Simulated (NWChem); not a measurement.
# Ionisation of norbornadiene (C$_{7}$H$_{8}$)

SMILES: C1=CC2C=CC1C2
```xyz
15

C     -1.2450     0.6738     0.5212
C     -1.2450    -0.6738     0.5212
C      0.0000    -1.1242    -0.2731
C      1.2450    -0.6738     0.5212
C      1.2450     0.6738     0.5212
C      0.0000     1.1242    -0.2731
C      0.0000     0.0000    -1.3552
H     -1.9459     1.3522     1.0272
H     -1.9459    -1.3522     1.0272
H      0.0000    -2.1746    -0.6189
H      1.9459    -1.3522     1.0272
H      1.9459     1.3522     1.0272
H      0.0000     2.1746    -0.6189
H      0.9125     0.0000    -1.9858
H     -0.9125     0.0000    -1.9858
```
Charge 0, spin multiplicity 1.

The numbers come from NWChem runs, not from measurements. Structure: optimised with PBE/def2-SVP, held to C2v symmetry and with no frequency check, so it may be a saddle point. It is one conformer; others weren't searched.

Basis set: def2-SVP. The species with one electron less has spin multiplicity 2 and keeps the geometry of the parent. Δ marks differences of total energies (open shells unrestricted; coupled cluster on restricted open-shell references). −ε marks an orbital energy of the parent. That orbital need not have the symmetry of the hole or added electron in the Δ rows.

The correlated methods keep 7 core orbitals frozen. B3LYP has NWChem's definition, with VWN1-RPA local correlation. No SCF solution was tested for a lower state.

One of these methods gave a first vertical ionisation energy of 8.68 eV. Which?
(A) ΔLDA (SVWN5)
(B) −ε(HOMO) of B3LYP
(C) −ε(HOMO) of HF
(D) −ε(HOMO) of LDA (SVWN5)

C, −ε(HOMO) of HF. The others give 5.44 (−ε(HOMO) of LDA (SVWN5)), 6.14 (−ε(HOMO) of B3LYP), 8.51 (ΔLDA (SVWN5)).
